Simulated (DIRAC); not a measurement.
**LaO+ at HF/dyall-v2z (X2C-1eSO, uncontracted yes)**

Wanted: a point of an energy scan of LaO+. 

The calculation is run with DIRAC 26.1 (patched).

### Step 1. The system as given

LaO+ has 2 atoms, charge +1, and is taken as a singlet.

Bond lengths: La1–O2 2.113 Å.

### Step 2. A point of an energy scan at HF/dyall-v2z (X2C-1eSO, uncontracted yes)

The input, mol.xyz:

```xyz
2
LaO
La      0.00000000      0.00000000      0.00000000
O       0.00000000      0.00000000      2.11300000
```

The input, hf.inp:

```
# scan
**DIRAC
.TITLE
 LaO HF
.WAVE FUNCTION
**HAMILTONIAN
.X2C
.NOAMFI
**INTEGRALS
*READIN
.UNCONTRACT
**WAVE FUNCTION
.SCF
**MOLECULE
*BASIS
.DEFAULT
dyall.v2z
*CHARGE
.CHARGE
 1
*END OF INPUT
```

The run is started by

```
$ pam --inp=hf.inp --mol=mol.xyz --noarch --mw=122 --aw=276
```

The program printed:

```text
SCF - CYCLE
                                   -----------

* Convergence on norm of error vector (gradient).
  Desired convergence:1.000D-07
  Allowed convergence:1.000D-06

* ERGVAL - convergence in total energy
* FCKVAL - convergence in maximum change in total Fock matrix
* EVCVAL - convergence in error vector (gradient)
--------------------------------------------------------------------------------------------------------------------------------
           Energy               ERGVAL    FCKVAL    EVCVAL      Conv.acc    CPU          Integrals
--------------------------------------------------------------------------------------------------------------------------------
It.    1    -5214.254219837      0.00D+00  0.00D+00  0.00D+00               0.04898798s   Atom. scrpot
It.    2    -8565.618244809      3.35D+03  3.40D+01  1.94D+01               0.63300000s   LL
It.    3    -8560.759567172     -4.86D+00 -2.02D+00  3.65D+00   DIIS   2    0.56700000s   LL
It.    4    -8561.545458892      7.86D-01  2.89D+00  5.23D+00   DIIS   3    0.56700000s   LL
[... 17 lines of this table left out ...]
It.   22    -8566.250869462      2.00D-11  4.02D-08  6.36D-08   DIIS   9    0.42100000s   LL
--------------------------------------------------------------------------------------------------------------------------------
* Convergence after   22 iterations.
      No 2-ints    :    0.04900000s
      LL           :    0.52114286s

                                   TOTAL ENERGY
                                   ------------

   Charge of molecule : 1

   Electronic energy                        :    -8680.4509679036746

   Other contributions to the total energy
   Nuclear repulsion energy                 :      114.2000984420558

   Sum of all contributions to the energy
   Total energy                             :    -8566.2508694616190

[... 29 lines left out ...]
* Block   3 in E1 :  Omega =  5/2
  * Closed shell, f = 1.0000
     -31.976633777  ( 2)         -4.562724114  ( 2)
  * Virtual eigenvalues, f = 0.0000
      -0.152466000  ( 2)          0.106239146  ( 2)          0.112913810  ( 2)          0.159803455  ( 2)          1.379058079  ( 2)
       2.893200739  ( 2)          5.808697232  ( 2)         18.777985696  ( 2)         53.130730813  ( 2)        139.648704435  ( 2)
     354.785187881  ( 2)        906.703943443  ( 2)       2434.702998505  ( 2)       7408.134819934  ( 2)

* Block   4 in E1 :  Omega =  7/2
  * Virtual eigenvalues, f = 0.0000
       0.106127655  ( 2)

* Occupation in fermion symmetry E1
  * Inactive orbitals
      1/2  1/2  1/2  3/2  1/2  1/2  1/2  3/2  1/2  1/2  3/2  1/2  5/2  3/2  1/2  1/2  1/2  3/2
      1/2  3/2  1/2  5/2  3/2  1/2  1/2  1/2  1/2  3/2  1/2  1/2  1/2  3/2
  * Virtual orbitals
      1/2  3/2  5/2  1/2  3/2  1/2  1/2  3/2  1/2  1/2  1/2  3/2  1/2  7/2  5/2  3/2  5/2  1/2
      3/2  3/2  5/2  1/2  1/2  3/2  1/2  1/2  1/2  3/2  1/2  3/2  1/2  1/2  1/2  3/2  5/2  1/2
      3/2  1/2  1/2  1/2  3/2  3/2  5/2  1/2  3/2  1/2  1/2  3/2  1/2  1/2  3/2  1/2  5/2  3/2
      1/2  1/2  1/2  3/2  1/2  1/2  3/2  1/2  3/2  1/2  5/2  3/2  1/2  1/2  1/2  3/2  1/2  1/2
      3/2  1/2  5/2  3/2  1/2  1/2  3/2  1/2  1/2  1/2  3/2  1/2  5/2  3/2  1/2  1/2  3/2  1/2
      1/2  3/2  1/2  1/2  3/2  1/2  5/2  3/2  1/2  1/2  1/2  3/2  1/2  3/2  1/2  5/2  3/2  1/2
      1/2  1/2  1/2  3/2  1/2  3/2  1/2  5/2  3/2  1/2  1/2  1/2  3/2  1/2  1/2  1/2  1/2  3/2
      1/2  5/2  3/2  1/2  3/2  1/2  1/2  1/2  3/2  1/2  1/2  1/2  1/2  3/2  1/2  1/2  1/2  1/2
      3/2  1/2  1/2  1/2  1/2  3/2  1/2  1/2  1/2  1/2

* Occupation of subblocks
                       E1 :   1/2  3/2  5/2  7/2
  closed shells (f=1.0000):   21    9    2    0
 virtual shells (f=0.0000):   93   46   14    1
tot.num. of pos.erg shells:  114   55   16    1

* HOMO - LUMO gap:

    E(LUMO) :    -0.19321932 au (symmetry E1 )
  - E(HOMO) :    -0.53587986 au (symmetry E1 )
  ------------------------------------------
    gap     :     0.34266054 au

 * Closing HDF5 checkpoint file
    - Checkpoint file contains all required data, can be used for restarts
    - Checkpoint file closed

*****************************************************
********** E N D   of   D I R A C  output  **********
*****************************************************

>>>> Total WALL time used in DIRAC: 12s
```

Wall time 12 s (1 thread of Arm Neoverse V2, shared host); peak memory 0.073 GiB.

### Step 3. Results

Level: HF/dyall-v2z (X2C-1eSO, uncontracted yes).

| quantity | value |
| --- | --- |
| total energy | -8566.25087 Eh |
| HOMO energy | -14.58 eV |
| LUMO energy | -5.26 eV |
| HOMO–LUMO gap | 9.32 eV |
